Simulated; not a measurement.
# (110) superlattice of 1 and 3 atomic planes of CdS and ZnSe, in-plane a of ZnSe, 8 atoms

Which settings matter for this cell? A base run comes first, then runs with one to three settings changed.

Program: an electronic-structure code, PAW, plane waves. These are calculated values, not measurements.

2 further runs of the same task are left out: 2 that didn't finish.

## Step 1: Starting point

8 atoms (1 Cd, 3 Se, 3 Zn, 1 S); a = 3.983 Å, b = 5.633 Å, c = 8.085 Å, α = 90.00°, β = 90.00°, γ = 90.00°. All atoms were shaken off their sites by about 0.02 Å along each axis.

## Step 2: PBEsol single point

in.yaml reads:

```yaml
crystal:
  lattice:
    - [2.816686, -2.816686, 0.000000]
    - [0.000000, 0.000000, 5.633373]
    - [-5.716988, -5.716988, 0.000000]
  atoms:
    - { symbol: Cd, position: [0.004723, 0.995355, 0.998460] }
    - { symbol: Se, position: [0.011848, 0.247641, 0.748654] }
    - { symbol: Se, position: [0.005790, 0.245236, 0.260193] }
    - { symbol: Se, position: [0.505900, 0.746956, 0.505413] }
    - { symbol: Zn, position: [0.002210, 0.003361, 0.509401] }
    - { symbol: Zn, position: [0.502982, 0.496827, 0.752230] }
    - { symbol: Zn, position: [0.493993, 0.502265, 0.259984] }
    - { symbol: S, position: [0.488324, 0.743801, 0.994526] }
kpoints:
  mp_grid: { grid: [4, 3, 2] }
hamiltonian:
  xc: pbesol
scf:
  occupations: { method: fermi_dirac, width: 0.01 }
output:
  forces: true
  eigenvalues: true
  stress: true
  populations: true
```

Command:

```sh
$ dft run in.yaml --threads 8 --pin off --max-ram 13300MiB --runs-dir r --events-out ev --progress --plain
```

The log of the run:

```text
Pseudopotentials: kind: paw
Functional definition: PBEsol
  exchange = pbesol_x
  correlation = pbesol_c
Crystal: 8 atoms, lattice volume = 181.428 Å³
Basis set: ecut = 420 eV, 3553 PW (Γ), exchange–correlation on 54×80×120 points (8 copies of the dense FFT grid, shifted against one another)
Bands: 66, of which v1, the nominal top of the filled ones, is band 55 counted from 1 (54 counted from 0)
Symmetry: 1 space group operations
Space group: P1 (ITA 1), of the structure as read, at distance tolerance 5.7e-5 Å
k-points: 14 of 24 (time reversal used)
Non-local potential: Cd, projectors of the file, l = 0: 3, l = 1: 2, l = 2: 2, l = 3: 1
Non-local potential: Se, projectors of the file, l = 0: 2, l = 1: 2, l = 2: 3, l = 3: 1
Non-local potential: Zn, projectors of the file, l = 0: 2, l = 1: 2, l = 2: 3, l = 3: 1
Non-local potential: S, projectors of the file, l = 0: 2, l = 1: 2, l = 2: 2
PAW form: soft (Blöchl's): semilocal exchange-correlation on the pseudo side does not see the compensation charge
PAW frozen core: Cd, regenerated for the run's functional, and the local potential with it (the file was generated under x = pbe(κ = 0.804, μ = 0.2195149727645171), c = pbe(β = 0.06672455060314922))
PAW frozen core: Se, regenerated for the run's functional, and the local potential with it (the file was generated under x = pbe(κ = 0.804, μ = 0.2195149727645171), c = pbe(β = 0.06672455060314922))
PAW frozen core: Zn, regenerated for the run's functional, and the local potential with it (the file was generated under x = pbe(κ = 0.804, μ = 0.2195149727645171), c = pbe(β = 0.06672455060314922))
PAW frozen core: S, regenerated for the run's functional, and the local potential with it (the file was generated under x = pbe(κ = 0.804, μ = 0.2195149727645171), c = pbe(β = 0.06672455060314922))
PAW one-centre angular grid: Cd, 590 points (default); XC on 64 Gauss nodes
PAW one-centre angular grid: Se, 590 points (default); XC on 64 Gauss nodes
PAW one-centre angular grid: Zn, 590 points (default); XC on 64 Gauss nodes
PAW one-centre angular grid: S, 110 points (default); XC on 64 Gauss nodes
Initial density: superposition of atomic densities (neutral atoms: chi_scale 0, normalization atom), corrected by the library's trained network
Initial wavefunctions: pseudopotential atomic-orbital guess
Functional: x = pbesol(κ = 0.804, μ = 0.12345679012345678), c = pbesol(β = 0.046)
SCF iter   1: F=—  HF=-35189.228036 eV  |F-HF|=—  |Δ(HF+E_count)|=         —  Δρ=4.05e-3  dr2=3.47e-2  ethr=1.77e-3  ⟨swp⟩=6.6  Hψ=3324  notcnv=0  defer=4
preconditioner: auto → Resta (q_TF=auto, 2.510 Å⁻¹)  ε∞=5.4  [insulator: Δε(μ)=1.095 eV  Ē_g=11.089 eV  σ=0.010 eV  W_gap=1.00  n_scr=52 (ndim 8)  ℏωp=23.4 eV  f_vac=0.115  D(μ)=0.00/eV (n_scr^D=0)  ε∞_Penn≈5.4]
SCF iter   2: F=—  HF=-35189.219900 eV  |F-HF|=—  |Δ(HF+E_count)|=   8.14e-3  Δρ=1.44e-3  dr2=6.29e-3  ethr=3.15e-5  ⟨swp⟩=2.0  Hψ=1607  notcnv=0  defer=77
SCF iter   3: F=—  HF=-35189.218759 eV  |F-HF|=—  |Δ(HF+E_count)|=   1.14e-3  Δρ=9.26e-4  dr2=1.38e-3  ethr=5.72e-6  ⟨swp⟩=2.0  Hψ=1386  notcnv=0  defer=77
SCF iter   4: F=—  HF=-35189.218470 eV  |F-HF|=—  |Δ(HF+E_count)|=   2.89e-4  Δρ=3.38e-4  dr2=2.39e-4  ethr=1.26e-6  ⟨swp⟩=2.0  Hψ=1300  notcnv=0  defer=77
SCF iter   5: F=—  HF=-35189.218543 eV  |F-HF|=—  |Δ(HF+E_count)|=   7.31e-5  Δρ=1.16e-4  dr2=3.52e-5  ethr=2.18e-7  ⟨swp⟩=2.0  Hψ=1351  notcnv=0  defer=77
SCF iter   6: F=—  HF=-35189.218600 eV  |F-HF|=—  |Δ(HF+E_count)|=   5.69e-5  Δρ=4.59e-5  dr2=3.84e-6  ethr=3.20e-8  ⟨swp⟩=2.7  Hψ=1500  notcnv=0  defer=77
SCF iter   7: F=—  HF=-35189.218604 eV  |F-HF|=—  |Δ(HF+E_count)|=   4.62e-6  Δρ=2.42e-5  dr2=7.03e-7  ethr=3.49e-9  ⟨swp⟩=2.0  Hψ=1565  notcnv=0  defer=77
SCF iter   8: F=—  HF=-35189.218604 eV  |F-HF|=—  |Δ(HF+E_count)|=   1.29e-7  Δρ=1.04e-5  dr2=1.31e-7  ethr=6.39e-10  ⟨swp⟩=2.0  Hψ=1263  notcnv=0  defer=77
SCF iter   9: F=-35189.218605 eV  HF=-35189.218605 eV  |F-HF|=2.54e-8  |Δ(HF+E_count)|=   1.12e-7  Δρ=3.86e-6  dr2=2.03e-8  ethr=9.09e-11  ⟨swp⟩=9.3  Hψ=4267  notcnv=0
SCF 1 converged in 9 iterations: F = -35189.218605 eV  dr2 = 2.03e-8
SCF converged after 9 iterations
Free energy (F): -35189.218605 eV
Harris-Foulkes:  -35189.218605 eV  (|F-HF|=2.54e-8)
Internal energy: -35189.218605 eV  (E = F + TS)
E sigma→0 (E₀):  -35189.218605 eV
Fermi energy:    7.681534 eV
--- Per-component energies (eV) ---
  E_band       = -1635.317526
  E_kinetic    = 1364.573887
  E_local      = -17348.334240  (includes V_loc(G=0)·N_el)
  E_nonlocal   = 133.542998
  E_hartree    = 8028.158503
  E_xc         = -989.495606
  E_vxc        = -761.490424  (∫ρ·V_xc dr)
  E_paw        = -15574.770524  (= ΣΔE_a)
  E_vpaw       = -1079.930011  (= ΣTr[D̂ρ^β])
  E_aug_tail   = -0.002773  (compensation charges beyond the density's cutoff)
  E_ewald      = -10808.712175
  E_core_change = 5.821325  (= ΣΔE_core)
  E_smearing   = -0.000000  (= −TS)
  E_closure    = -0.000000  (closes the sum)
  Σ components = -35189.218605   (vs F -35189.218605, Δ=0.00e0)
--- Forces (eV/Å), atoms counted from 1 ---
  atom   1  Cd    -0.67699034     0.05034230    -0.40138744
  atom   2  Se     0.24928921     0.63314843     0.90955839
  atom   3  Se    -0.44330844    -0.07098069     0.60977820
  atom   4  Se    -0.04265867     0.03898766     0.23322034
  atom   5  Zn     0.25024092     0.14934373    -0.28681124
  atom   6  Zn    -0.11224193    -0.36175198     0.30796997
  atom   7  Zn     0.57848646     0.27888469     0.10985191
  atom   8  S      0.19717854    -0.71797492    -1.48218021
  max |Σ_I F_I| component: 4.25e-6 eV/Å
--- Stress (GPa, compression-positive) ---
        1.435825      -0.194205      -0.024156
       -0.194205       1.428347       0.100168
       -0.024156       0.100168       1.348048
  P = ⅓ Tr σ = 1.4041 GPa (14.041 kbar)
--- Band table (eV; the first three rows and the last of 14) ---
  k-point 0: bands = ["-94.5039", "-55.6230", "-55.6083", "-55.5943", "-39.8960", "-39.8936", "-39.8885", "-39.8872", "-39.8838", "-39.8513", "-39.8482", "-39.8422", "-39.8377", "-39.8367", "-39.7792", "-39.7782", "-39.7723", "-39.7703", "-39.7669", "-6.2382", "-5.6008", "-5.3258", "-5.1143", "-0.9570", "-0.8193", "-0.7900", "-0.6490", "-0.5814", "0.5079", "0.5327", "0.5498", "0.6136", "0.6509", "0.6657", "0.7400", "0.7627", "0.8107", "0.8450", "0.8662", "0.8838", "0.9535", "0.9571", "1.0187", "2.3376", "2.8984", "3.0089", "4.4453", "4.6006", "4.7525", "4.8905", "6.1417", "6.2245", "7.0102", "7.0793", "7.1183", "8.2446", "9.9419", "10.6140", "11.1518", "11.4834", "12.7695", "12.9276", "12.9947", "13.2164", "13.4363", "13.8070"]
  k-point 1: bands = ["-94.5039", "-55.6230", "-55.6083", "-55.5943", "-39.8960", "-39.8936", "-39.8885", "-39.8872", "-39.8838", "-39.8513", "-39.8482", "-39.8422", "-39.8377", "-39.8367", "-39.7792", "-39.7782", "-39.7723", "-39.7703", "-39.7669", "-6.1223", "-5.8205", "-5.2619", "-5.0861", "-0.9569", "-0.8422", "-0.7837", "-0.6378", "-0.5813", "0.4768", "0.5219", "0.5437", "0.5906", "0.6432", "0.6567", "0.7408", "0.7583", "0.8441", "0.8539", "0.8918", "0.8958", "0.9433", "1.0810", "1.0980", "2.2429", "2.5139", "3.8632", "3.9841", "4.7852", "4.9077", "5.1998", "5.3848", "6.1466", "6.2111", "6.8530", "6.9370", "9.9523", "10.1630", "10.5809", "10.9458", "12.2429", "12.5103", "12.6400", "12.7927", "13.2032", "13.6662", "13.7103"]
  k-point 2: bands = ["-94.5039", "-55.6230", "-55.6083", "-55.5943", "-39.8960", "-39.8936", "-39.8885", "-39.8872", "-39.8838", "-39.8513", "-39.8482", "-39.8422", "-39.8377", "-39.8367", "-39.7792", "-39.7782", "-39.7723", "-39.7703", "-39.7669", "-6.0353", "-5.6067", "-5.4644", "-5.1935", "-0.9623", "-0.8364", "-0.7687", "-0.6640", "-0.5834", "0.5132", "0.5433", "0.5579", "0.5993", "0.6267", "0.6644", "0.6934", "0.8243", "0.8378", "0.8631", "0.8685", "0.8954", "0.9472", "0.9558", "0.9678", "2.0005", "2.0933", "3.3789", "5.1802", "5.2593", "5.3569", "5.7438", "5.8461", "6.1837", "6.2350", "6.3493", "6.4390", "9.9682", "10.1048", "10.2270", "10.5219", "11.0078", "11.8585", "13.1749", "13.4164", "13.6037", "13.7318", "13.9702"]
  k-point 13: bands = ["-94.5039", "-55.6230", "-55.6083", "-55.5948", "-39.8960", "-39.8936", "-39.8885", "-39.8869", "-39.8838", "-39.8512", "-39.8482", "-39.8422", "-39.8376", "-39.8365", "-39.7791", "-39.7782", "-39.7722", "-39.7701", "-39.7670", "-5.5672", "-5.3323", "-5.3009", "-5.0677", "-0.8016", "-0.7718", "-0.7329", "-0.5439", "-0.3975", "0.5778", "0.5827", "0.6135", "0.6496", "0.7523", "0.7630", "0.7784", "0.8304", "0.8733", "0.8807", "0.9036", "0.9781", "1.0199", "1.0318", "1.0482", "2.1691", "2.2613", "2.3996", "2.5402", "4.4949", "4.5450", "4.6716", "4.7055", "5.4528", "5.5400", "5.5950", "5.6149", "10.6981", "10.9026", "10.9685", "11.2475", "12.4215", "12.6155", "12.8865", "13.0303", "14.3397", "14.4164", "14.5032"]
--- Löwdin populations: 8 sites ---
  site symbol       q [e]
     0     Cd     18.7146
     1     Se     17.0351
     2     Se     17.0379
     3     Se     17.0316
     4     Zn     10.7572
     5     Zn     10.7585
     6     Zn     10.7750
     7      S      7.0744
  spilling = 0.007416 (of n_electrons = 110.000000)
```


At a 4×3×2 mesh the filled levels end at 7.118 eV and the empty ones begin at 8.245 eV, a spacing of 1.13 eV.

Planar mean of the electrostatic potential energy along c, from its mean:

z (Å), v (eV) and a bar:
```
     0.00      -3.04 
     0.13      -2.78 #
     0.27      -2.17 ####
     0.40      -1.16 ########
     0.54       0.17 ##############
     0.67       1.59 #####################
     0.81       2.78 ##########################
     0.94       3.52 #############################
     1.08       3.71 ##############################
     1.21       3.16 ############################
     1.35       2.02 ######################
     1.48       0.75 #################
     1.62      -0.34 ############
     1.75      -1.20 ########
     1.89      -1.80 #####
     2.02      -2.13 ####
     2.16      -2.16 ####
     2.29      -1.89 #####
     2.43      -1.35 #######
     2.56      -0.57 ###########
     2.70       0.42 ###############
     2.83       1.58 #####################
     2.96       2.65 #########################
     3.10       3.13 ###########################
     3.23       2.68 #########################
     3.37       1.63 #####################
     3.50       0.49 ################
     3.64      -0.50 ###########
     3.77      -1.29 ########
     3.91      -1.86 #####
     4.04      -2.16 ####
     4.18      -2.17 ####
     4.31      -1.90 #####
     4.45      -1.35 ########
     4.58      -0.55 ###########
     4.72       0.46 ################
     4.85       1.62 #####################
     4.99       2.60 #########################
     5.12       2.83 ##########################
     5.26       2.13 #######################
     5.39       1.02 ##################
     5.52      -0.04 #############
     5.66      -0.94 #########
     5.79      -1.63 ######
     5.93      -2.08 ####
     6.06      -2.26 ###
     6.20      -2.15 ####
     6.33      -1.75 ######
     6.47      -1.08 #########
     6.60      -0.18 #############
     6.74       0.94 ##################
     6.87       2.11 #######################
     7.01       2.88 ##########################
     7.14       2.79 ##########################
     7.28       1.96 ######################
     7.41       0.70 #################
     7.55      -0.64 ###########
     7.68      -1.75 ######
     7.82      -2.52 ##
     7.95      -2.94
```

[end of part 1 of 2]

Time and hardware: 5 timed runs behind this (PBEsol single point; inputs of 8 atoms) needed 1.3 to 3 s of wall time each (median 2 s), on 8 threads of Intel Xeon 6975P-C. The hosts were shared with other jobs. The program was a development build.
